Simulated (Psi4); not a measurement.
# WCl6 (SMILES Cl[W](Cl)(Cl)(Cl)(Cl)Cl): HSE06/def2-SVP (core potential)

What is the vertical ionisation energy of WCl6 at HSE06/def2-SVP (core potential)? 

The calculation is run with Psi4 1.11.

4 further runs of the same task are left out: 4 that didn't finish.

### Step 1. The structure to begin with

The species is WCl6 (7 atoms), meant as a singlet with charge 0. SMILES: `Cl[W](Cl)(Cl)(Cl)(Cl)Cl`. The coordinates come from a PBE0-D4/def2-TZVP relaxation.

Bond lengths: Cl1–W2 2.287 Å, W2–Cl3 2.287 Å, W2–Cl4 2.287 Å, W2–Cl5 2.287 Å, W2–Cl6 2.287 Å, W2–Cl7 2.287 Å. Some angles: Cl1–W2–Cl3 90.0°, Cl1–W2–Cl4 90.0°, Cl1–W2–Cl5 180.0°, Cl1–W2–Cl6 90.0°, Cl1–W2–Cl7 90.0°, Cl3–W2–Cl4 180.0°, Cl3–W2–Cl5 90.0°, Cl3–W2–Cl6 90.0°, Cl3–W2–Cl7 90.0°, Cl4–W2–Cl5 90.0°.

### Step 2. Energy and forces at HSE06/def2-SVP (core potential)

input.json

```json
{
  "schema_name": "qcschema_input",
  "schema_version": 1,
  "molecule": {
    "schema_name": "qcschema_molecule",
    "schema_version": 2,
    "symbols": ["Cl", "W", "Cl", "Cl", "Cl", "Cl", "Cl"],
    "geometry": [-2.48402609, -2.77778402, 2.19019258, 0.0, 0.0, 0.0, 2.1030951, 0.99210622, 3.64363763, -2.10315179, -0.99210622, -3.64359984, 2.48406389, 2.77774623, -2.19023037, -2.8441701, 3.15965987, 0.78142065, 2.84420789, -3.15962208, -0.78143955],
    "molecular_charge": 0,
    "molecular_multiplicity": 1,
    "fix_symmetry": "c1"
  },
  "driver": "gradient",
  "model": {
    "method": "hse06",
    "basis": "def2-SVP"
  },
  "keywords": {
    "puream": true,
    "e_convergence": 1e-09,
    "d_convergence": 1e-08,
    "scf_type": "pk",
    "dft_radial_points": 99,
    "dft_spherical_points": 590
  }
}
```

On the command line:

```bash
$ psi4 --qcschema input.json -n 1 --memory 2200MB
```

stdout:

```text
Psi4 1.11 release

gradient() will perform analytic gradient computation.

   => Loading Basis Set <=

    Name: DEF2-SVP
    Role: ORBITAL
    Keyword: BASIS

    !!!  WARNING: ECP capability is in beta. Please check occupations closely.  !!!

         ---------------------------------------------------------
                                   SCF
                              RKS Reference
                        1 Threads,   2098 MiB Core
         ---------------------------------------------------------

  ==> Geometry <==

    Molecular point group: c1
    Full point group: C1

    Geometry (in Bohr), charge = 0, multiplicity = 1:

       Center              X                  Y                   Z               Mass
    ------------   -----------------  -----------------  -----------------  -----------------
         CL          -2.484027768445    -2.777784020000     2.190194258445    34.968852682000
         W           -0.000001678445     0.000000000000     0.000001678445   183.950930920000
         CL           2.103093421555     0.992106220000     3.643639308445    34.968852682000
         CL          -2.103153468445    -0.992106220000    -3.643598161555    34.968852682000
         CL           2.484062211555     2.777746230000    -2.190228691555    34.968852682000
         CL          -2.844171778445     3.159659870000     0.781422328445    34.968852682000
         CL           2.844206211555    -3.159622080000    -0.781437871555    34.968852682000

  Running in c1 symmetry.

  Rotational constants: A =      0.02304  B =      0.02304  C =      0.02304 [cm^-1]
  Rotational constants: A =    690.59000  B =    690.58884  C =    690.57781 [MHz]
  Nuclear repulsion =  997.990865284863958

  Charge       = 0
  Multiplicity = 1
  Electrons    = 116
  Nalpha       = 58
  Nbeta        = 58

  ==> Algorithm <==

  SCF Algorithm Type is PK.
  DIIS enabled.
  MOM disabled.
  Fractional occupation disabled.
  Guess Type is SAD.
  Energy threshold   = 1.00e-09
  Density threshold  = 1.00e-08
  Integral threshold = 1.00e-12

  ==> Primary Basis <==

  Basis Set: DEF2-SVP
    Blend: DEF2-SVP
    Number of shells: 60
    Number of basis functions: 140
    Number of Cartesian functions: 151
    Spherical Harmonics?: true
    Max angular momentum: 3

  Core potential: DEF2-SVP
    Number of shells: 4
    Number of ECP primitives: 10
    Number of ECP core electrons: 60
    Max angular momentum: 3

  ==> DFT Potential <==

   => LibXC <=

    Version 7.1.2

   => Composite Functional: HSE06 <=

    HSE06 Hyb-GGA Exchange-Correlation Functional

    Deriv               =              1
    GGA                 =           TRUE
    Meta                =          FALSE

    Exchange Hybrid     =           TRUE
    MP2 Hybrid          =          FALSE

   => Exchange Functionals <=

    1.0000   short-range part of the PBE (default w=0 gives PBEh) [omega = 0.1100]
    -0.2500   short-range part of the PBE (default w=0 gives PBEh) [omega = 0.1100]

   => Exact (HF) Exchange <=

    -0.2500            HF,LR [omega = 0.1100]
    0.2500               HF

   => Correlation Functionals <=

    1.0000   Perdew, Burke & Ernzerhof

   => LibXC Density Thresholds  <==

    XC_HYB_GGA_XC_HSE06:  1.00E-15

   => Molecular Quadrature <=

    Radial Scheme          =       TREUTLER
    Pruning Scheme         =           NONE
    Nuclear Scheme         =       TREUTLER

    Blocking Scheme        =         OCTREE
    BS radius alpha        =              1
    Pruning alpha          =              1
    Radial Points          =             99
    Spherical Points       =            590
    Total Points           =         385377
    Total Blocks           =           2913
    Max Points             =            256
    Max Functions          =            121
    Weights Tolerance      =       1.00E-15

  ==> Integral Setup <==

  Using in-core PK algorithm.
   Calculation information:
      Number of atoms:                   7
      Number of AO shells:              60
      Number of primitives:            127
      Number of atomic orbitals:       151
      Number of basis functions:       140

      Integral cutoff                 1.00e-12
      Number of threads:                 1

  Performing in-core PK
  Using 146140155 doubles for integral storage.
  We computed 1157177 shell quartets total.
  Whereas there are 1675365 unique shell quartets.

  Computing range-separated integrals for PK
  We computed 1157177 wK shell quartets total.
  Whereas there are 1675365 wK unique shell quartets.

  ==> DiskJK: Disk-Based J/K Matrices <==

    J tasked:                  Yes
    K tasked:                  Yes
    wK tasked:                 Yes
    Omega:               1.100E-01
    Memory [MiB]:             1416
    Schwarz Cutoff:          1E-12

  Cached 14.3% of DFT collocation blocks in 0.138 [GiB].

  Minimum eigenvalue in the overlap matrix is 5.4709259311E-03.
  Reciprocal condition number of the overlap matrix is 1.3048861026E-03.
    Using symmetric orthogonalization.

  ==> Pre-Iterations <==

  SCF Guess: Superposition of Atomic Densities via on-the-fly atomic UHF (no occupation information).

   -------------------------
    Irrep   Nso     Nmo
   -------------------------
     A        140     140
   -------------------------
    Total     140     140
   -------------------------

  ==> Iterations <==

                        Total Energy        Delta E     RMS |[F,P]|

   @RKS iter SAD: -2826.60537398548331   -2.82661e+03   0.00000e+00
   @RKS iter   1: -2826.26655043821847    3.38824e-01   7.22327e-03 DIIS/ADIIS
   @RKS iter   2: -2817.95008292773036    8.31647e+00   2.67641e-02 DIIS/ADIIS
   @RKS iter   3: -2826.76061273639380   -8.81053e+00   3.11232e-03 DIIS/ADIIS
   @RKS iter   4: -2826.84735278997096   -8.67401e-02   2.94369e-04 DIIS/ADIIS
   @RKS iter   5: -2826.84739340063379   -4.06107e-05   2.57629e-04 DIIS/ADIIS
   @RKS iter   6: -2826.84832354661785   -9.30146e-04   4.90086e-05 DIIS
   @RKS iter   7: -2826.84834568618408   -2.21396e-05   1.23449e-05 DIIS
   @RKS iter   8: -2826.84834705889352   -1.37271e-06   3.45253e-06 DIIS
   @RKS iter   9: -2826.84834714177350   -8.28800e-08   7.83393e-07 DIIS
   @RKS iter  10: -2826.84834715140005   -9.62655e-09   2.21662e-07 DIIS
   @RKS iter  11: -2826.84834715169563   -2.95586e-10   1.26785e-07 DIIS
   @RKS iter  12: -2826.84834715190209   -2.06455e-10   2.75764e-08 DIIS
   @RKS iter  13: -2826.84834715191710   -1.50067e-11   1.89152e-09 DIIS
  Energy and wave function converged.

  ==> Post-Iterations <==

   Electrons on quadrature grid:
      Ntotal   =  116.0000017522 ; deviation = 1.752e-06

    Orbital Energies [Eh]
    ---------------------

    Doubly Occupied:

       1A   -101.706836     2A   -101.706823     3A   -101.706822
       4A   -101.706750     5A   -101.706749     6A   -101.706748
       7A     -9.551986     8A     -9.551985     9A     -9.551983
      10A     -9.551958    11A     -9.551957    12A     -9.551956
      13A     -7.287034    14A     -7.287033    15A     -7.287008
      16A     -7.287007    17A     -7.287007    18A     -7.286986
      19A     -7.283638    20A     -7.283637    21A     -7.283636
      22A     -7.283634    23A     -7.283633    24A     -7.283632
      25A     -7.283631    26A     -7.283630    27A     -7.283629
      28A     -7.283616    29A     -7.283615    30A     -7.283614
      31A     -3.176781    32A     -1.805853    33A     -1.805852
      34A     -1.805852    35A     -0.884589    36A     -0.855699
      37A     -0.855697    38A     -0.844198    39A     -0.844197
      40A     -0.844195    41A     -0.477863    42A     -0.475105
      43A     -0.475104    44A     -0.448189    45A     -0.448188
      46A     -0.448187    47A     -0.405337    48A     -0.405337
      49A     -0.405336    50A     -0.352089    51A     -0.352087
      52A     -0.352086    53A     -0.348807    54A     -0.348807
      55A     -0.348806    56A     -0.324740    57A     -0.324740
      58A     -0.324739

    Virtual:

      59A     -0.207224    60A     -0.207223    61A     -0.207223
      62A     -0.067966    63A     -0.067964    64A      0.034128
      65A      0.070620    66A      0.070620    67A      0.070621
      68A      0.122659    69A      0.265886    70A      0.265888
      71A      0.270688    72A      0.270689    73A      0.270691
      74A      0.409171    75A      0.409173    76A      0.409175
      77A      0.521255    78A      0.521256    79A      0.521257
      80A      0.547630    81A      0.547632    82A      0.547632
      83A      0.600428    84A      0.600428    85A      0.664786
      86A      0.685088    87A      0.685089    88A      0.685089
      89A      0.687876    90A      0.698900    91A      0.698901
      92A      0.698901    93A      0.713334    94A      0.713335
      95A      0.713336    96A      0.729881    97A      0.729882
      98A      0.729883    99A      0.730987   100A      0.730988
     101A      0.734731   102A      0.763637   103A      0.763637
     104A      0.770594   105A      0.770595   106A      0.770595
     107A      0.792750   108A      0.792750   109A      0.792751
     110A      0.800768   111A      0.883818   112A      0.883820
     113A      0.883820   114A      0.912798   115A      0.999713
     116A      0.999714   117A      1.013725   118A      1.013726
     119A      1.013727   120A      1.107368   121A      1.107368
     122A      1.107374   123A      1.140259   124A      1.140266
     125A      1.140269   126A      1.192862   127A      1.192863
     128A      1.192865   129A      1.230964   130A      1.230977
     131A      1.230980   132A      1.241540   133A      1.435115
     134A      1.435117   135A      1.741645   136A      1.741653
     137A      1.741656   138A      1.790645   139A     68.274662
     140A    576.181488

    Final Occupation by Irrep:
              A
    DOCC [    58 ]
    NA   [    58 ]
    NB   [    58 ]

  @RKS Final Energy: -2826.84834715191710

   => Energetics <=

    Nuclear Repulsion Energy =            997.9908652848639576
    One-Electron Energy =               -5914.5978703167347703
    Two-Electron Energy =                2224.7907231769258942
    DFT Exchange-Correlation Energy =    -135.0320652969727746
    Empirical Dispersion Energy =           0.0000000000000000
    VV10 Nonlocal Energy =                  0.0000000000000000
    Total Energy =                      -2826.8483471519170962

Computation Completed

Properties will be evaluated at   0.000000,   0.000000,   0.000000 [a0]

Properties computed using the SCF density matrix

 Multipole Moments:

 ------------------------------------------------------------------------------------
     Multipole            Electronic (a.u.)      Nuclear  (a.u.)        Total (a.u.)
 ------------------------------------------------------------------------------------

 L = 1.  Multiply by 2.5417464519 to convert [e a0] to [Debye]
 Dipole X            :         -0.0001442            0.0001266           -0.0000176
 Dipole Y            :         -0.0000123            0.0000000           -0.0000123
 Dipole Z            :          0.0001364           -0.0001266            0.0000098
 Magnitude           :                                                    0.0000237

 ------------------------------------------------------------------------------------

	total time  =         72 seconds =       1.20 minutes

         ------------------------------------------------------------
                                   SCF GRAD
         ------------------------------------------------------------

  ==> Geometry <==

    Molecular point group: c1
    Full point group: C1

    Geometry (in Bohr), charge = 0, multiplicity = 1:

       Center              X                  Y                   Z               Mass
    ------------   -----------------  -----------------  -----------------  -----------------
         CL          -2.484027768445    -2.777784020000     2.190194258445    34.968852682000
         W           -0.000001678445     0.000000000000     0.000001678445   183.950930920000
         CL           2.103093421555     0.992106220000     3.643639308445    34.968852682000
         CL          -2.103153468445    -0.992106220000    -3.643598161555    34.968852682000
         CL           2.484062211555     2.777746230000    -2.190228691555    34.968852682000
         CL          -2.844171778445     3.159659870000     0.781422328445    34.968852682000
         CL           2.844206211555    -3.159622080000    -0.781437871555    34.968852682000

  Nuclear repulsion =  997.990865284863958

  ==> Basis Set <==

  Basis Set: DEF2-SVP
    Blend: DEF2-SVP
    Number of shells: 60
    Number of basis functions: 140
    Number of Cartesian functions: 151
    Spherical Harmonics?: true
    Max angular momentum: 3

  Core potential: DEF2-SVP
    Number of shells: 4
    Number of ECP primitives: 10
    Number of ECP core electrons: 60
    Max angular momentum: 3

  ==> DirectJKGrad: Integral-Direct SCF Gradients <==

    Gradient:                    1
    J tasked:                  Yes
    K tasked:                  Yes
    wK tasked:                 Yes
    Omega:               1.100E-01
    Integrals threads:           1
    Schwarz Cutoff:          1E-12

  ==> DFT Potential <==

   => LibXC <=

    Version 7.1.2

   => Composite Functional: HSE06 <=

    HSE06 Hyb-GGA Exchange-Correlation Functional

    Deriv               =              1
    GGA                 =           TRUE
    Meta                =          FALSE

    Exchange Hybrid     =           TRUE
    MP2 Hybrid          =          FALSE

   => Exchange Functionals <=

    1.0000   short-range part of the PBE (default w=0 gives PBEh) [omega = 0.1100]
    -0.2500   short-range part of the PBE (default w=0 gives PBEh) [omega = 0.1100]

   => Exact (HF) Exchange <=

    -0.2500            HF,LR [omega = 0.1100]
    0.2500               HF

   => Correlation Functionals <=

    1.0000   Perdew, Burke & Ernzerhof

   => LibXC Density Thresholds  <==

    XC_HYB_GGA_XC_HSE06:  1.00E-15

   => Molecular Quadrature <=

    Radial Scheme          =       TREUTLER
    Pruning Scheme         =           NONE
    Nuclear Scheme         =       TREUTLER

    Blocking Scheme        =         OCTREE
    BS radius alpha        =              1
    Pruning alpha          =              1
    Radial Points          =             99
    Spherical Points       =            590
    Total Points           =         385377
    Total Blocks           =           2913
    Max Points             =            256
    Max Functions          =            121
    Weights Tolerance      =       1.00E-15

  -Total Gradient:
     Atom            X                  Y                   Z
    ------   -----------------  -----------------  -----------------
       1        0.003874316931     0.004333171461    -0.003426563025
       2       -0.000001696748    -0.000001278716     0.000000721242
       3       -0.003272580602    -0.001555703267    -0.005697393463
       4        0.003272467329     0.001555684061     0.005698539531
       5       -0.003872596543    -0.004332040333     0.003424859552
       6        0.004434085296    -0.004933988867    -0.001226918373
       7       -0.004433996402     0.004934167697     0.001226754580

	total time  =         51 seconds =       0.85 minutes

    Psi4 run time: 0:02:03.06
```

The result, in JSON:

```text
{
 "driver": "gradient",
 "model": {
  "method": "hse06",
  "basis": "def2-SVP"
 },
 "success": true,
 "return_result": [0.0038743169314182507, 0.004333171460989521, -0.003426563024970103, -1.6967478588687421e-06, -1.2787158322417118e-06, 7.212415195356632e-07, -0.0032725806022081694, -0.0015557032671101798, -0.00569739346252815, 0.00327246732885679, 0.001555684060641896, 0.005698539530903934, -0.003872596543402468, -0.0043320403329733664, 0.003424859551653156, 0.004434085296469714, -0.004933988867432654, -0.001226918372548371, -0.004433996401617471, 0.004934167696610467, 0.001226754579759945],
 "properties": {
  "calcinfo_nbasis": 140,
  "calcinfo_nmo": 140,
  "calcinfo_nalpha": 58,
  "calcinfo_nbeta": 58,
  "calcinfo_natom": 7,
  "nuclear_repulsion_energy": 997.990865284864,
  "return_energy": -2826.848347151917,
  "return_gradient": [0.0038743169314182507, 0.004333171460989521, -0.003426563024970103, -1.6967478588687421e-06, -1.2787158322417118e-06, 7.212415195356632e-07, -0.0032725806022081694, -0.0015557032671101798, -0.00569739346252815, 0.00327246732885679, 0.001555684060641896, 0.005698539530903934, -0.003872596543402468, -0.0043320403329733664, 0.003424859551653156, 0.004434085296469714, -0.004933988867432654, -0.001226918372548371, -0.004433996401617471, 0.004934167696610467, 0.001226754579759945],
  "scf_one_electron_energy": -5914.597870316735,
  "scf_two_electron_energy": 2224.790723176926,
  "scf_xc_energy": -135.03206529697277,
  "scf_dipole_moment": [-1.7644153878393354e-05, -1.2347388370637091e-05, 9.806316377813928e-06],
  "scf_total_energy": -2826.848347151917,
  "scf_total_gradient": [0.0038743169314182507, 0.004333171460989521, -0.003426563024970103, -1.6967478588687421e-06, -1.2787158322417118e-06, 7.212415195356632e-07, -0.0032725806022081694, -0.0015557032671101798, -0.00569739346252815, 0.00327246732885679, 0.001555684060641896, 0.005698539530903934, -0.003872596543402468, -0.0043320403329733664, 0.003424859551653156, 0.004434085296469714, -0.004933988867432654, -0.001226918372548371, -0.004433996401617471, 0.004934167696610467, 0.001226754579759945],
  "scf_iterations": 13
 }
}
```

It took 2.1 min on 1 thread of Intel Xeon Platinum 8259CL at 2.50GHz (Skylake/Cascade Lake), shared host; peak memory 1.5 GiB.

[end of part 1 of 2]
